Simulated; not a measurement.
# VBr3: a trial structure relaxed, part 2 of 3

Aim: relax VBr3 from this start, AlF3 type (R-3c, No. 167), and see where it ends.

DFT PBE, scalar-relativistic, plane waves, PAW.

## 3. Coarse relaxation

Input file input.yaml:

```yaml
crystal:
  lattice:
    - [3.7252856808, 2.1507946905, 6.2692230368]
    - [-3.7252856808, 2.1507946905, 6.2692230368]
    - [0.0, -4.3015893811, 6.2692230368]
  atoms:
    - { symbol: V, position: [0.5, 0.5, 0.5], spin: 2.26 }
    - { symbol: V, position: [0.0, 0.0, 0.0], spin: 2.26 }
    - { symbol: Br, position: [0.1775, 0.3225, 0.75] }
    - { symbol: Br, position: [0.75, 0.1775, 0.3225] }
    - { symbol: Br, position: [0.3225, 0.75, 0.1775] }
    - { symbol: Br, position: [0.8225, 0.6775, 0.25] }
    - { symbol: Br, position: [0.25, 0.8225, 0.6775] }
    - { symbol: Br, position: [0.6775, 0.25, 0.8225] }
basis:
  ecutwfc: 420
kpoints:
  mp_grid: { grid: [3, 3, 3] }
hamiltonian:
  xc: pbe
scf:
  occupations: { method: gaussian, width: 0.1 }
  lower_state_search: "off"
output:
  forces: true
  stress: true
  eigenvalues: true
  populations: true
magnetization:
  spin_polarized: true
relax:
  adjacent_minimum: "off"
  f_tol: 0.04
  max_steps: 70
  cell: { stress_tol: 0.4 }
```

On the command line:

```bash
> dft run input.yaml --threads 1 --pin off --max-ram 2560MiB --backend cpu --events-out ev --progress --plain --runs-dir out
```

Output:

```text
Warning: RAYON_NUM_THREADS=1 ignored (pool sized by the plan → 1); use --threads N
Engine: dft, aarch64-unknown-linux-gnu
Pseudopotentials: kind: paw
Pseudopotential: V, paw, valence charge 13, recommended cutoff 420 eV (normal), V.paw
Pseudopotential: Br, paw, valence charge 7, recommended cutoff 420 eV (normal), Br.paw
Functional definition: PBE
  parameter kappa = 0.804
  parameter beta = 0.06672455060314922
  exchange = pbe_x(kappa = kappa, mu = beta*pi^2/3)
  correlation = pbe_c(beta = beta)
Crystal: 8 atoms, lattice volume = 301.386 Å³
Basis set: ecut = 420 eV, 5901 PW (Γ), exchange–correlation on 108×108×108 points (8 copies of the dense FFT grid, shifted against one another)
Bands: 45, of which v1, the nominal top of the filled ones, is band 34 counted from 1 (33 counted from 0)
Symmetry: 12 space group operations
Space group: R-3c (ITA 167), of the structure as read, at distance tolerance 6.7e-5 Å
Magnetic group: BNS 167.103 (UNI 1333), of the structure as read, at distance tolerance 6.7e-5 Å
k-points: 6 of 27
Non-local potential: V, projectors of the file, l = 0: 3, l = 1: 2, l = 2: 3, l = 3: 1
Non-local potential: Br, projectors of the file, l = 0: 2, l = 1: 2, l = 2: 2
PAW form: soft (Blöchl's): semilocal exchange-correlation on the pseudo side does not see the compensation charge
PAW one-centre angular grid: V, 590 points (default); XC on 64 Gauss nodes
PAW one-centre angular grid: Br, 110 points (default); XC on 64 Gauss nodes
Initial density: superposition of atomic densities (chi_scale 0.1, normalization cell, long waves kept (reshape's long-wave potential 0.01 eV rms))
Starting moments: Σ|m| = 4.52 μB on 2 of 8 sites
Initial wavefunctions: pseudopotential atomic-orbital guess
Functional: x = pbe(κ = 0.804, μ = 0.2195149727645171), c = pbe(β = 0.06672455060314922)
SCF iter   1: F=—  HF=-22530.182169 eV  |F-HF|=—  |Δ(HF+E_count)|=         —  Δρ=6.54e-2 (↑6.54e-2 ↓2.97e-2)  dr2=4.55e1  dr2_m=1.08e0  M=5.205 μB ∫|m|=6.852 μB  β_m=1.00  ethr=3.10e-3  ⟨swp⟩=9.5  Hψ=2517  notcnv=0
preconditioner: auto → none  [metal: Δε(μ)=0.025 eV  Ē_g=6.658 eV  σ=0.100 eV  W_gap=0.14  n_scr=58 (ndim 8)  ℏωp=15.4 eV  f_vac=0.170  D(μ)=17.72/eV (n_scr^D=168)  sad-step TF]
SCF iter   2: F=—  HF=-22529.528867 eV  |F-HF|=—  |Δ(HF+E_count)|=   6.53e-1  Δρ=4.66e-2 (↑4.66e-2 ↓7.08e-3)  dr2=8.16e0  dr2_m=1.37e0  M=4.000 μB ∫|m|=4.654 μB  β_m=0.30  ethr=3.10e-3  ⟨swp⟩=3.0  Hψ=1275  notcnv=0  defer=26
SCF iter   3: F=—  HF=-22528.564607 eV  |F-HF|=—  |Δ(HF+E_count)|=   9.64e-1  Δρ=2.47e-2 (↑2.47e-2 ↓4.62e-3)  dr2=2.23e0  dr2_m=4.15e-1  M=4.000 μB ∫|m|=4.929 μB  β_m=0.30  ethr=3.10e-3  ⟨swp⟩=2.8  Hψ=948  notcnv=0  defer=31
SCF iter   4: F=—  HF=-22528.418428 eV  |F-HF|=—  |Δ(HF+E_count)|=   1.46e-1  Δρ=6.86e-3 (↑4.66e-3 ↓6.86e-3)  dr2=3.74e-1  dr2_m=2.36e-2  M=4.000 μB ∫|m|=5.648 μB  β_m=1.00  ethr=3.10e-3  ⟨swp⟩=2.8  Hψ=1100  notcnv=0  defer=33
SCF iter   5: F=—  HF=-22528.455175 eV  |F-HF|=—  |Δ(HF+E_count)|=   3.67e-2  Δρ=3.31e-3 (↑3.31e-3 ↓1.10e-3)  dr2=2.10e-2  dr2_m=1.24e-2  M=4.000 μB ∫|m|=5.398 μB  β_m=0.30  ethr=5.50e-4  ⟨swp⟩=2.1  Hψ=723  notcnv=0  defer=34
SCF iter   6: F=—  HF=-22528.469691 eV  |F-HF|=—  |Δ(HF+E_count)|=   1.45e-2  Δρ=2.68e-3 (↑2.68e-3 ↓8.19e-4)  dr2=1.30e-2  dr2_m=8.13e-3  M=4.000 μB ∫|m|=5.383 μB  β_m=0.30  ethr=3.08e-5  ⟨swp⟩=1.4  Hψ=534  notcnv=0  defer=34
Mixer restart at iter 6: flushing history
spin-set hold released at iteration 6 (site moments contracting): the magnetisation degrees of freedom join the quasi-Newton model from the next iteration; the mixer history was flushed
SCF iter   7: F=—  HF=-22528.479997 eV  |F-HF|=—  |Δ(HF+E_count)|=   1.03e-2  Δρ=1.66e-3 (↑1.66e-3 ↓1.45e-3)  dr2=2.58e-2  dr2_m=2.28e-3  M=4.000 μB ∫|m|=5.471 μB  β_m=0.31  ethr=1.91e-5  ⟨swp⟩=2.2  Hψ=844  notcnv=0  defer=34
SCF iter   8: F=—  HF=-22528.484913 eV  |F-HF|=—  |Δ(HF+E_count)|=   4.92e-3  Δρ=3.09e-3 (↑3.09e-3 ↓3.04e-4)  dr2=3.31e-2  dr2_m=7.60e-3  M=4.000 μB ∫|m|=5.328 μB  β_m=0.05  ethr=1.91e-5  ⟨swp⟩=2.1  Hψ=987  notcnv=0  defer=34
SCF iter   9: F=—  HF=-22528.483782 eV  |F-HF|=—  |Δ(HF+E_count)|=   1.13e-3  Δρ=1.67e-3 (↑1.67e-3 ↓7.08e-4)  dr2=1.19e-3  dr2_m=3.36e-3  M=4.000 μB ∫|m|=5.387 μB  β_m=0.15  ethr=1.91e-5  ⟨swp⟩=1.7  Hψ=581  notcnv=0  defer=34
SCF iter  10: F=—  HF=-22528.491175 eV  |F-HF|=—  |Δ(HF+E_count)|=   7.39e-3  Δρ=1.13e-3 (↑1.13e-3 ↓5.46e-4)  dr2=2.12e-3  dr2_m=1.31e-3  M=4.000 μB ∫|m|=5.369 μB  β_m=0.29  ethr=1.74e-6  ⟨swp⟩=2.0  Hψ=900  notcnv=0  defer=34
SCF iter  11: F=—  HF=-22528.497059 eV  |F-HF|=—  |Δ(HF+E_count)|=   5.88e-3  Δρ=2.78e-4 (↑2.78e-4 ↓1.02e-4)  dr2=8.10e-5  dr2_m=7.36e-5  M=4.000 μB ∫|m|=5.287 μB  β_m=0.62  ethr=1.74e-6  ⟨swp⟩=2.0  Hψ=918  notcnv=0  defer=34
SCF iter  12: F=—  HF=-22528.497098 eV  |F-HF|=—  |Δ(HF+E_count)|=   3.87e-5  Δρ=1.93e-4 (↑1.93e-4 ↓4.42e-5)  dr2=2.39e-5  dr2_m=3.56e-5  M=4.000 μB ∫|m|=5.284 μB  β_m=0.76  ethr=1.19e-7  ⟨swp⟩=2.3  Hψ=917  notcnv=0  defer=35
SCF iter  13: F=—  HF=-22528.497208 eV  |F-HF|=—  |Δ(HF+E_count)|=   1.10e-4  Δρ=9.13e-5 (↑9.13e-5 ↓2.24e-5)  dr2=1.73e-5  dr2_m=7.48e-6  M=4.000 μB ∫|m|=5.279 μB  β_m=0.78  ethr=3.52e-8  ⟨swp⟩=2.0  Hψ=913  notcnv=0  defer=35
SCF iter  14: F=—  HF=-22528.497211 eV  |F-HF|=—  |Δ(HF+E_count)|=   3.57e-6  Δρ=1.34e-5 (↑1.34e-5 ↓5.05e-6)  dr2=2.87e-7  dr2_m=1.66e-7  M=4.000 μB ∫|m|=5.279 μB  β_m=0.83  ethr=2.55e-8  ⟨swp⟩=2.2  Hψ=818  notcnv=0  defer=35
iter 15 did not close the SCF: its close was put off for a magnetic moment that had not settled (scf_convergence_deferred on its scf_iter line)
SCF iter  15: F=-22528.497211 eV  HF=-22528.497212 eV  |F-HF|=3.45e-8  |Δ(HF+E_count)|=   2.62e-7  Δρ=5.12e-6 (↑5.12e-6 ↓1.42e-6)  dr2=6.64e-8  dr2_m=2.53e-8  M=4.000 μB ∫|m|=5.279 μB  β_m=0.89  ethr=1.47e-10  ⟨swp⟩=13.1  Hψ=2365  notcnv=0
SCF iter  16: F=-22528.497212 eV  HF=-22528.497212 eV  |F-HF|=1.46e-9  |Δ(HF+E_count)|=   2.63e-8  Δρ=9.59e-7 (↑9.59e-7 ↓5.51e-7)  dr2=3.33e-9  dr2_m=9.52e-10  M=4.000 μB ∫|m|=5.279 μB  ethr=9.77e-11  ⟨swp⟩=1.7  Hψ=1618  notcnv=0
SCF 1 converged in 16 iterations: F = -22528.497212 eV  dr2 = 3.33e-9
relax step   1: F+E_penalty+E_count = -22528.49721155 eV  Δ(F+E_penalty+E_count) = +0.000e0 eV  max|allowed force component| = 4.538e-2 eV/Å  Δτ_max = 0.0000 Å  P = -4.924 GPa  Ω = 301.386 Å³  (16 SCF iters, dr2 threshold 1.00e-7 eV, accepted)
[... from here on, the SCF cycles and remarks between the steps are left out ...]
relax step   2: F+E_penalty+E_count = -22529.44082143 eV  Δ(F+E_penalty+E_count) = -9.436e-1 eV  max|allowed force component| = 1.443e-1 eV/Å  Δτ_max = 0.0473 Å  P = -2.538 GPa  Ω = 263.474 Å³  energy of the carried Pulay correction = +2.949e-3 eV  (11 SCF iters, dr2 threshold 8.00e-7 eV, accepted)
relax step   3: F+E_penalty+E_count = -22529.93900405 eV  Δ(F+E_penalty+E_count) = -4.982e-1 eV  max|allowed force component| = 2.603e-1 eV/Å  Δτ_max = 0.1954 Å  P = -0.149 GPa  Ω = 232.829 Å³  energy of the carried Pulay correction = +5.639e-3 eV  (11 SCF iters, dr2 threshold 8.00e-7 eV, accepted)
relax step   4: F+E_penalty+E_count = -22530.16098660 eV  Δ(F+E_penalty+E_count) = -2.220e-1 eV  max|allowed force component| = 5.993e-2 eV/Å  Δτ_max = 0.1937 Å  P = -1.074 GPa  Ω = 224.308 Å³  energy of the carried Pulay correction = +6.443e-3 eV  (8 SCF iters, dr2 threshold 8.00e-7 eV, accepted)
relax step   5: F+E_penalty+E_count = -22530.27601662 eV  Δ(F+E_penalty+E_count) = -1.150e-1 eV  max|allowed force component| = 3.848e-2 eV/Å  Δτ_max = 0.1972 Å  P = +0.232 GPa  Ω = 204.951 Å³  energy of the carried Pulay correction = +8.371e-3 eV  (10 SCF iters, dr2 threshold 8.00e-7 eV, accepted)
relax step   6: F+E_penalty+E_count = -22530.27991979 eV  Δ(F+E_penalty+E_count) = -3.903e-3 eV  max|allowed force component| = 2.072e-2 eV/Å  Δτ_max = 0.0464 Å  P = -0.020 GPa  Ω = 208.885 Å³  energy of the carried Pulay correction = +7.967e-3 eV  (9 SCF iters, accepted)
relax step   7: F+E_penalty+E_count = -22530.27217769 eV  Δ(F+E_penalty+E_count) = +7.742e-3 eV  max|allowed force component| = 2.111e-2 eV/Å  Δτ_max = 0.0000 Å  P = -0.027 GPa  Ω = 208.885 Å³  stress off target by 6.54e-2 GPa  SCF on the basis re-selected at this cell (its energy is not comparable with the rows above)  (6 SCF iters)
basis re-selected at this cell: Δ(F+E_penalty+E_count) = +7.742e-3 eV, ΔP = -0.006 GPa vs the last step (what re-selecting the basis moved, of the pressure what is left beyond the Pulay correction that the steps carried, after the strain that the cell walked since its last selection, with what the two solves' SCF thresholds leave and, on support functions, any second-order correction that the steps lacked; it is no measure of the basis error at this ecutwfc). The dense FFT grid was sized anew with the basis: this SCF ran on 48×48×48 points, the steps before it on 54×54×54, so part of this shift can come from that change (see relax.cell in the input reference). This SCF's stress stands 6.54e-2 GPa from its target on what of the cell is left free (relax.cell.stress_tol is 4.00e-1 GPa) and its largest allowed force component is 2.11e-2 eV/Å (relax.f_tol is 4.00e-2 eV/Å): within both
SCF converged after 6 iterations
Magnetization: 4.0000 μB (36.0000 up, 32.0000 down)
Absolute magnetization: 4.8894 μB (∫|ρ↑−ρ↓|, with the PAW one-centre terms)
Spin contamination: 0.1530 ħ² per cell (⟨S²⟩ above its minimum at these occupations)
Per-site moments (μB) at R_I (Å): [(1.8843636114451199, 1.0534791975453026), (1.8843636114451203, 1.0534791975453026), (-0.05623358233187842, 1.0534791975453028), (-0.05623358233187822, 1.0534791975453026), (-0.05623358233187829, 1.0534791975453026), (-0.05623358233187829, 1.053479197545303), (-0.05623358233187819, 1.053479197545303), (-0.05623358233187809, 1.053479197545303)]
Free energy (F): -22530.272178 eV
Harris-Foulkes:  -22530.272178 eV  (|F-HF|=1.70e-9)
Internal energy: -22530.228104 eV  (E = F + TS)
E sigma→0 (E₀):  -22530.250141 eV
Entropy (-TS):   -0.044074 eV (-5.509 meV/atom)
Fermi energy:    5.216960 eV
--- Per-component energies (eV) ---
  E_band       = -650.332450
  E_kinetic    = 1463.692666
  E_local      = -4852.355417  (includes V_loc(G=0)·N_el)
  E_nonlocal   = 336.100537
  E_hartree    = 1907.737296
  E_xc         = -1842.290809
  E_vxc        = -944.795773  (∫ρ·V_xc dr)
  E_paw        = -15708.313643  (= ΣΔE_a)
  E_vpaw       = -468.449271  (= ΣTr[D̂ρ^β])
  E_aug_tail   = 0.000516  (compensation charges beyond the density's cutoff)
  E_ewald      = -3834.799250
  E_smearing   = -0.044074  (= −TS)
  E_closure    = 0.000000  (closes the sum)
  Σ components = -22530.272178   (vs F -22530.272178, Δ=0.00e0)
--- Forces (eV/Å), atoms counted from 1 ---
  atom   1  V      0.00000000     0.00000000     0.00000000
  atom   2  V     -0.00000000     0.00000000    -0.00000000
  atom   3  Br    -0.02110794     0.00000000     0.00000000
  atom   4  Br     0.01055397    -0.01828002    -0.00000000
  atom   5  Br     0.01055397     0.01828002     0.00000000
  atom   6  Br     0.02110794     0.00000000    -0.00000000
  atom   7  Br    -0.01055397     0.01828002     0.00000000
  atom   8  Br    -0.01055397    -0.01828002    -0.00000000
  max |Σ_I F_I| component: 2.78e-17 eV/Å
--- Stress (GPa, compression-positive) ---
       -0.007475       0.000000       0.000000
        0.000000      -0.007475       0.000000
        0.000000       0.000000      -0.065396
  P = ⅓ Tr σ = -0.0268 GPa (-0.268 kbar)
--- Band table (eV; the first three rows and the last of 12) ---
  k-point 0 ↑: bands = ["-60.1678", "-60.1677", "-34.0724", "-34.0707", "-33.9721", "-33.9721", "-33.9706", "-33.9706", "-10.2876", "-9.3299", "-9.3299", "-9.3232", "-9.3152", "-9.3152", "-0.5615", "0.7722", "0.7722", "0.9571", "0.9571", "0.9635", "1.2904", "1.2904", "1.4885", "2.0657", "2.4443", "3.5063", "3.5063", "3.6440", "3.6440", "4.0884", "4.0884", "4.3585", "4.3933", "4.3933", "4.5129", "4.9591", "4.9591", "5.3576", "6.3257", "6.3257", "7.7856", "7.7856", "9.5480", "10.7763", "11.9586"]
[... 3 lines left out ...]
--- Relaxed structure (6 steps of the walk, 6 accepted, 1 SCFs on fresh bases) ---
  F+E_penalty+E_count = -22530.27217769 eV   max|allowed force component| = 2.111e-2 eV/Å   (the final SCF, on the basis selected at the relaxed cell)
  cell:  # Å, volume = 208.8846 Å³
    - [3.2371903463925116, 1.8689927178924775, 5.754126346465363]
    - [-3.2371903463925116, 1.8689927178924775, 5.754126346465363]
    - [1.4258270161757333e-33, -3.737985435830846, 5.754126346450457]
  atoms:
    - { symbol: V, position: [0.5, 0.5, 0.49999999999999994] }
    - { symbol: V, position: [-4.296427939554975e-19, 9.67342799620626e-19, -5.377000056726393e-19] }
    - { symbol: Br, position: [0.09867815510189865, 0.4013218448981014, 0.75] }
    - { symbol: Br, position: [0.75, 0.09867815510189853, 0.4013218448981013] }
    - { symbol: Br, position: [0.40132184489810147, 0.75, 0.09867815510189859] }
    - { symbol: Br, position: [0.9013218448981014, 0.5986781551018986, 0.25] }
    - { symbol: Br, position: [0.25, 0.9013218448981014, 0.5986781551018985] }
    - { symbol: Br, position: [0.5986781551018985, 0.24999999999999994, 0.9013218448981014] }
--- Löwdin populations: 8 sites ---
  site symbol       q [e]    m [muB]
     0      V     12.1984     2.2213
     1      V     12.1984     2.2213
     2     Br      7.2170    -0.0840
     3     Br      7.2170    -0.0840
     4     Br      7.2170    -0.0840
     5     Br      7.2170    -0.0840
     6     Br      7.2170    -0.0840
     7     Br      7.2170    -0.0840
  spilling = 0.004431 (of n_electrons = 68.000000)
```

Run time: 2.1 min. Hardware: 1 thread of Arm Neoverse V1, shared host; peak memory 0.64 GiB.

The steps of the relaxation:

```csv
step,E - E(step 1) (eV/cell),largest force component (eV/Å),pressure (GPa),volume (Å³)
1,0.0000,0.0454,-4.92,301.39
2,-0.9436,0.1443,-2.54,263.47
3,-1.4418,0.2603,-0.15,232.83
4,-1.6638,0.0599,-1.07,224.31
5,-1.7788,0.0385,0.23,204.95
6,-1.7827,0.0207,-0.02,208.88
7,-1.7750,0.0211,-0.03,208.88
```

Step 1 is the start. Step 7 repeats the geometry before it on a plane-wave basis chosen anew for that cell, so its energy need not be comparable with the rows above.

Lengths and angles in the start's conventional setting:

|  | before | after | change |
| --- | --- | --- | --- |
| a (Å) | 7.451 | 6.474 | -13.1 % |
| b (Å) | 7.451 | 6.474 | -13.1 % |
| c (Å) | 18.808 | 17.262 | -8.2 % |
| volume (Å³/atom) | 37.67 | 26.11 | -30.7 % |
| shortest distance (Å) | 2.716 | 2.554 | -6.0 % |
| space group (0.01 Å) | R-3c | R-3c | same |

The run keeps the 12 symmetry operations of the start, so it could not have lowered the symmetry.

Per atom:

| atom | moment in the atom's sphere (μB) | Löwdin electrons |
| --- | --- | --- |
| V1 | 1.88 | 12.20 |
| V2 | 1.88 | 12.20 |
| Br3 | -0.06 | 7.22 |
| Br4 | -0.06 | 7.22 |
| Br5 | -0.06 | 7.22 |
| Br6 | -0.06 | 7.22 |
| Br7 | -0.06 | 7.22 |
| Br8 | -0.06 | 7.22 |

The Löwdin counts miss 0.30 of the 68 electrons, which the atomic orbitals do not span, so they are no charges.

[end of part 2 of 3]
